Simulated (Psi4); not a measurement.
# DSD-PBEP86/def2-SVPD (density fitting for correlation) run of [GaH2F2]− (SMILES [F][GaH2-][F]), part 2 of 2

Psi4 1.11. Earlier steps stand in the parts before.

### Step 3. Doublet neutral GaH2F2 at the same level

Input file f2gah2.xyz:

```xyz
5
F2GaH2
F     -0.274910    -0.534640     1.633010
Ga     0.069440    -0.037490    -0.057030
F     -1.087530     1.262430    -0.501770
H     -0.208340    -1.257870    -0.979630
H      1.501350     0.567570    -0.094580
```

Input file calc.py:

```python
import psi4

psi4.set_memory(1600000000)
psi4.set_num_threads(1)
psi4.core.set_output_file('f2gah2.out', False)

with open('f2gah2.xyz') as f:
    atoms = ''.join(f.readlines()[2:])
molecule = psi4.geometry('0 2\n' + atoms + 'symmetry c1')

psi4.set_options({
    'basis': 'def2-SVPD',
    'reference': 'uks',
    'puream': True,
    'e_convergence': 1e-09,
    'd_convergence': 1e-08,
    'scf_type': 'pk',
    'dft_radial_points': 99,
    'dft_spherical_points': 590,
    'num_frozen_docc': 11,
    'maxiter': 200,
})

e_tot = psi4.energy('dsd-pbep86', molecule=molecule)
print(f'total energy {e_tot:.8f} hartree = {e_tot * 27.211386:.5f} eV')
```

The run is started by

```console
$ python calc.py
```

f2gah2.out:

```text
=> Loading Basis Set <=

    Name: DEF2-SVPD
    Role: ORBITAL
    Keyword: BASIS

         ---------------------------------------------------------
                                   SCF
                              UKS Reference
                        1 Threads,   1525 MiB Core
         ---------------------------------------------------------

  ==> Geometry <==

    Molecular point group: c1
    Full point group: C1

    Geometry (in Angstrom), charge = 0, multiplicity = 2:

       Center              X                  Y                   Z               Mass
    ------------   -----------------  -----------------  -----------------  -----------------
         F           -0.093202429593    -0.631457672196     1.481746823808    18.998403162730
         GA           0.251147570407    -0.134307672196    -0.208293176192    68.925573500000
         F           -0.905822429593     1.165612327804    -0.653033176192    18.998403162730
         H           -0.026632429593    -1.354687672196    -1.130893176192     1.007825032230
         H            1.683057570407     0.470752327804    -0.245843176192     1.007825032230

  Running in c1 symmetry.

  Rotational constants: A =      0.50210  B =      0.20119  C =      0.15288 [cm^-1]
  Rotational constants: A =  15052.59291  B =   6031.67315  C =   4583.18469 [MHz]
  Nuclear repulsion =  207.522729931227303

  Charge       = 0
  Multiplicity = 2
  Electrons    = 51
  Nalpha       = 26
  Nbeta        = 25

  ==> Algorithm <==

  SCF Algorithm Type is PK.
  DIIS enabled.
  MOM disabled.
  Fractional occupation disabled.
  Guess Type is SAD.
  Energy threshold   = 1.00e-09
  Density threshold  = 1.00e-08
  Integral threshold = 1.00e-12

  ==> Primary Basis <==

  Basis Set: DEF2-SVPD
    Blend: DEF2-SVPD
    Number of shells: 40
    Number of basis functions: 100
    Number of Cartesian functions: 108
    Spherical Harmonics?: true
    Max angular momentum: 2

  ==> DFT Potential <==

   => LibXC <=

    Version 7.1.2

   => Composite Functional: DSD-PBEP86 <=

    DSD-PBEP86 SCS Double Hybrid XC Functional (not dispersion corrected)

    Deriv               =              1
    GGA                 =           TRUE
    Meta                =          FALSE

    Exchange Hybrid     =           TRUE
    MP2 Hybrid          =           TRUE

   => Exchange Functionals <=

    0.2800     XC_GGA_X_PBE

   => Exact (HF) Exchange <=

    0.7200               HF

   => Correlation Functionals <=

    0.4400     XC_GGA_C_P86

   => MP2 Correlation <=

    MP2 SCS Hybrid      =           TRUE
    MP2 OS Alpha        =       0.510000
    MP2 SS Alpha        =       0.360000

   => LibXC Density Thresholds  <==

    XC_GGA_C_P86:  1.00E-15
    XC_GGA_X_PBE:  1.00E-15

   => Molecular Quadrature <=

    Radial Scheme          =       TREUTLER
    Pruning Scheme         =           NONE
    Nuclear Scheme         =       TREUTLER

    Blocking Scheme        =         OCTREE
    BS radius alpha        =              1
    Pruning alpha          =              1
    Radial Points          =             99
    Spherical Points       =            590
    Total Points           =         282791
    Total Blocks           =           2108
    Max Points             =            256
    Max Functions          =             99
    Weights Tolerance      =       1.00E-15

  ==> Integral Setup <==

  Using in-core PK algorithm.
   Calculation information:
      Number of atoms:                   5
      Number of AO shells:              40
      Number of primitives:             74
      Number of atomic orbitals:       108
      Number of basis functions:       100

      Integral cutoff                 1.00e-12
      Number of threads:                 1

  Performing in-core PK
  Using 25507550 doubles for integral storage.
  We computed 325182 shell quartets total.
  Whereas there are 336610 unique shell quartets.

  ==> DiskJK: Disk-Based J/K Matrices <==

    J tasked:                  Yes
    K tasked:                  Yes
    wK tasked:                  No
    Memory [MiB]:              762
    Schwarz Cutoff:          1E-12

  Cached 50.0% of DFT collocation blocks in 0.336 [GiB].

  Minimum eigenvalue in the overlap matrix is 1.0058350056E-03.
  Reciprocal condition number of the overlap matrix is 1.6060763591E-04.
    Using symmetric orthogonalization.

  ==> Pre-Iterations <==

  SCF Guess: Superposition of Atomic Densities via on-the-fly atomic UHF (no occupation information).

   -------------------------
    Irrep   Nso     Nmo
   -------------------------
     A        100     100
   -------------------------
    Total     100     100
   -------------------------

  ==> Iterations <==

                        Total Energy        Delta E     RMS |[F,P]|

   @UKS iter SAD: -2119.65573047379803   -2.11966e+03   0.00000e+00
   @UKS iter   1: -2122.38945579171968   -2.73373e+00   2.39506e-02 DIIS/ADIIS
   @UKS iter   2: -2120.48657680437782    1.90288e+00   4.21864e-02 DIIS/ADIIS
   @UKS iter   3: -2123.83852183053841   -3.35195e+00   1.58695e-03 DIIS/ADIIS
   @UKS iter   4: -2123.85326432754073   -1.47425e-02   7.15079e-04 DIIS/ADIIS
   @UKS iter   5: -2123.85609224778273   -2.82792e-03   2.93948e-04 DIIS/ADIIS
   @UKS iter   6: -2123.85746592477790   -1.37368e-03   1.37298e-04 DIIS/ADIIS
   @UKS iter   7: -2123.85793129694821   -4.65372e-04   5.29820e-05 DIIS
   @UKS iter   8: -2123.85802127350325   -8.99766e-05   2.17799e-05 DIIS
   @UKS iter   9: -2123.85803342128975   -1.21478e-05   6.73353e-06 DIIS
   @UKS iter  10: -2123.85803431050226   -8.89213e-07   3.27719e-06 DIIS
   @UKS iter  11: -2123.85803437421828   -6.37160e-08   1.20158e-06 DIIS
   @UKS iter  12: -2123.85803439059691   -1.63786e-08   2.42187e-07 DIIS
   @UKS iter  13: -2123.85803439157189   -9.74978e-10   6.09627e-08 DIIS
   @UKS iter  14: -2123.85803439164147   -6.95763e-11   1.64456e-08 DIIS
   @UKS iter  15: -2123.85803439165056   -9.09495e-12   5.95820e-09 DIIS
  Energy and wave function converged.

  ==> Post-Iterations <==

   Electrons on quadrature grid:
      Nalpha   =   26.0000004297 ; deviation = 4.297e-07
      Nbeta    =   25.0000003642 ; deviation = 3.642e-07
      Ntotal   =   51.0000007938 ; deviation = 7.938e-07

   @Spin Contamination Metric:   4.105529243E-02
   @S^2 Expected:                7.500000000E-01
   @S^2 Observed:                7.910552924E-01
   @S   Expected:                5.000000000E-01
   @S   Observed:                5.000000000E-01

    Orbital Energies [Eh]
    ---------------------

    Alpha Occupied:

       1A   -376.661653     2A    -47.429773     3A    -41.912880
       4A    -41.911119     5A    -41.909830     6A    -25.686129
       7A    -25.685879     8A     -6.150794     9A     -4.315931
      10A     -4.309281    11A     -4.307285    12A     -1.365035
      13A     -1.361676    14A     -1.148171    15A     -1.142875
      16A     -1.138037    17A     -1.134634    18A     -1.128279
      19A     -0.676881    20A     -0.579074    21A     -0.557995
      22A     -0.550468    23A     -0.529039    24A     -0.514580
      25A     -0.514274    26A     -0.505803

    Alpha Virtual:

      27A      0.036892    28A      0.053346    29A      0.054810
      30A      0.087771    31A      0.109837    32A      0.113473
      33A      0.142716    34A      0.143217    35A      0.146381
      36A      0.189466    37A      0.219452    38A      0.225911
      39A      0.238405    40A      0.244031    41A      0.288647
      42A      0.303450    43A      0.321992    44A      0.341885
      45A      0.343263    46A      0.364228    47A      0.370699
      48A      0.388454    49A      0.407767    50A      0.434981
      51A      0.501676    52A      0.514799    53A      0.528052
      54A      0.567826    55A      0.643996    56A      0.652020
      57A      0.660947    58A      0.708974    59A      0.713729
      60A      0.742306    61A      0.762049    62A      0.777850
      63A      0.834402    64A      0.949093    65A      0.954619
      66A      0.960562    67A      0.971960    68A      1.010759
      69A      1.018374    70A      1.069694    71A      1.086653
      72A      1.596630    73A      1.598978    74A      1.602784
      75A      1.732714    76A      1.751745    77A      1.821278
      78A      1.852844    79A      1.959642    80A      1.973764
      81A      1.993949    82A      2.003811    83A      2.070701
      84A      2.078624    85A      2.196492    86A      2.433163
      87A      2.451566    88A      2.678482    89A      2.692058
      90A      2.715366    91A      3.609762    92A      3.611121
      93A      3.617041    94A      3.625531    95A      3.636045
      96A      3.645174    97A      3.667072    98A      3.713060
      99A      3.734521   100A      3.818708

    Beta Occupied:

       1A   -376.661788     2A    -47.429044     3A    -41.910297
       4A    -41.910055     5A    -41.909640     6A    -25.684119
       7A    -25.683864     8A     -6.149701     9A     -4.309924
      10A     -4.307940    11A     -4.306943    12A     -1.359976
      13A     -1.356594    14A     -1.137127    15A     -1.136879
      16A     -1.134718    17A     -1.134714    18A     -1.127740
      19A     -0.625365    20A     -0.552356    21A     -0.540237
      22A     -0.525462    23A     -0.512333    24A     -0.504535
      25A     -0.452887

    Beta Virtual:

      26A     -0.200906    27A      0.038526    28A      0.053942
      29A      0.060543    30A      0.106286    31A      0.118012
      32A      0.119043    33A      0.143383    34A      0.146411
      35A      0.159509    36A      0.206135    37A      0.229229
      38A      0.234899    39A      0.243502    40A      0.266179
      41A      0.304715    42A      0.311983    43A      0.322027
      44A      0.344887    45A      0.346348    46A      0.374204
      47A      0.376941    48A      0.394874    49A      0.415698
      50A      0.431988    51A      0.506344    52A      0.522120
      53A      0.526444    54A      0.574590    55A      0.644858
      56A      0.666088    57A      0.676866    58A      0.712734
      59A      0.725264    60A      0.742212    61A      0.778581
      62A      0.786161    63A      0.832095    64A      0.948762
      65A      0.961832    66A      0.964943    67A      0.977502
      68A      1.010913    69A      1.017846    70A      1.118627
      71A      1.141378    72A      1.608996    73A      1.619272
      74A      1.629056    75A      1.770217    76A      1.781334
      77A      1.863806    78A      1.896834    79A      1.983921
      80A      2.000838    81A      2.006993    82A      2.047565
      83A      2.073541    84A      2.085214    85A      2.213257
      86A      2.431835    87A      2.454217    88A      2.677737
      89A      2.717914    90A      2.723927    91A      3.613683
      92A      3.616396    93A      3.621155    94A      3.630492
      95A      3.637217    96A      3.649530    97A      3.671324
      98A      3.713440    99A      3.736180   100A      3.820270

    Final Occupation by Irrep:
              A
    DOCC [    25 ]
    SOCC [     1 ]
    NA   [    26 ]
    NB   [    25 ]

  @UKS Final Energy: -2123.85803439165056

   => Energetics <=

    Nuclear Repulsion Energy =            207.5227299312273033
    One-Electron Energy =               -3377.9551207875192631
    Two-Electron Energy =                1074.0095889403596630
    DFT Exchange-Correlation Energy =     -27.4352324757182764
    Empirical Dispersion Energy =           0.0000000000000000
    VV10 Nonlocal Energy =                  0.0000000000000000
    Total Energy =                      -2123.8580343916505626

  UHF NO Occupations:
  HONO-2 :   24  A 1.9993977
  HONO-1 :   25  A 1.9801143
  HONO-0 :   26  A 1.0000000
  LUNO+0 :   27  A 0.0198857
  LUNO+1 :   28  A 0.0006023
  LUNO+2 :   29  A 0.0001443
  LUNO+3 :   30  A 0.0000393

Computation Completed

Properties will be evaluated at   0.000000,   0.000000,   0.000000 [a0]

Properties computed using the SCF density matrix

 Multipole Moments:

 ------------------------------------------------------------------------------------
     Multipole            Electronic (a.u.)      Nuclear  (a.u.)        Total (a.u.)
 ------------------------------------------------------------------------------------

 L = 1.  Multiply by 2.5417464519 to convert [e a0] to [Debye]
 Dipole X            :          0.4342875            0.8518434            1.2861308
 Dipole Y            :         -0.2341049           -0.4536879           -0.6877927
 Dipole Z            :         -0.3556164           -0.7094069           -1.0650233
 Magnitude           :                                                    1.8059530

 ------------------------------------------------------------------------------------

	total time  =         46 seconds =       0.77 minutes

   => Loading Basis Set <=

    Name: (DEF2-SVPD AUX)
    Role: RIFIT
    Keyword: DF_BASIS_MP2

	 --------------------------------------------------------
	                          DF-MP2
	      2nd-Order Density-Fitted Moller-Plesset Theory
	              UMP2 Wavefunction,   1 Threads

	 --------------------------------------------------------

	 --------------------------------------------------------
	                 NBF =   100, NAUX =   317
	 --------------------------------------------------------
	   CLASS    FOCC     OCC    AOCC    AVIR     VIR    FVIR
	   ALPHA      11      26      15      74      74       0
	    BETA      11      25      14      75      75       0
	 --------------------------------------------------------

	-----------------------------------------------------------
	 ==================> DF-MP2 Energies <====================
	-----------------------------------------------------------
	 Reference Energy          =   -2123.8580343916505626 [Eh]
	 Singles Energy            =      -0.0000000000000000 [Eh]
	 Same-Spin Energy          =      -0.2083133045833356 [Eh]
	 Opposite-Spin Energy      =      -0.4998693252138319 [Eh]
	 Correlation Energy        =      -0.7081826297971674 [Eh]
	 Total Energy              =   -2124.5662170214477555 [Eh]
	-----------------------------------------------------------
	 ================> DF-SCS-MP2 Energies <==================
	-----------------------------------------------------------
	 SCS Same-Spin Scale       =       0.3600000000000000 [-]
	 SCS Opposite-Spin Scale   =       0.5100000000000000 [-]
	 SCS Same-Spin Energy      =      -0.0749927896500008 [Eh]
	 SCS Opposite-Spin Energy  =      -0.2549333558590542 [Eh]
	 SCS Correlation Energy    =      -0.6692809584510435 [Eh]
	 SCS Total Energy          =   -2124.5273153501016168 [Eh]
	-----------------------------------------------------------

    DSD-PBEP86 Energy Summary
    -------------------------
    DFT Reference Energy                  = -2123.8580343916505626
    Scaled MP2 Correlation                =    -0.3299261455090551
    @Final double-hybrid DFT total energy = -2124.1879605371595972

	total time  =          1 seconds =       0.02 minutes
```

The script printed:

```text
total energy -2124.18796054 hartree = -57802.09853 eV
```

It took 50 s on 1 thread of Intel Xeon Platinum 8375C at 2.90GHz (Ice Lake), shared host; peak memory 0.77 GiB.

### Step 4. Results

The summary covers parts 1 to 2.

Level: DSD-PBEP86/def2-SVPD (density fitting for correlation), 11 core orbitals frozen.

| quantity | value |
| --- | --- |
| singlet [GaH2F2]−: total energy | -2124.38152 Eh |
| singlet [GaH2F2]−: HOMO energy (SCF part's orbitals) | -4.77 eV |
| singlet [GaH2F2]−: LUMO energy (SCF part's orbitals) | 4.92 eV |
| singlet [GaH2F2]−: HOMO–LUMO gap (to an unbound level, set by the basis) | 9.69 eV |
| doublet neutral GaH2F2: total energy | -2124.18796 Eh |
| doublet neutral GaH2F2: HOMO energy (SCF part's orbitals) (highest over α and β) | -12.32 eV |
| doublet neutral GaH2F2: LUMO energy (SCF part's orbitals) (lowest over α and β) | -5.47 eV |
| doublet neutral GaH2F2: ⟨S²⟩ | 0.791 |
| vertical detachment energy (to the doublet neutral) | 5.267 eV |

The vertical ionisation energy comes to 5.27 eV (508 kJ/mol). The negative HOMO energy of the first species, 4.77 eV, lies 0.50 eV below that difference.
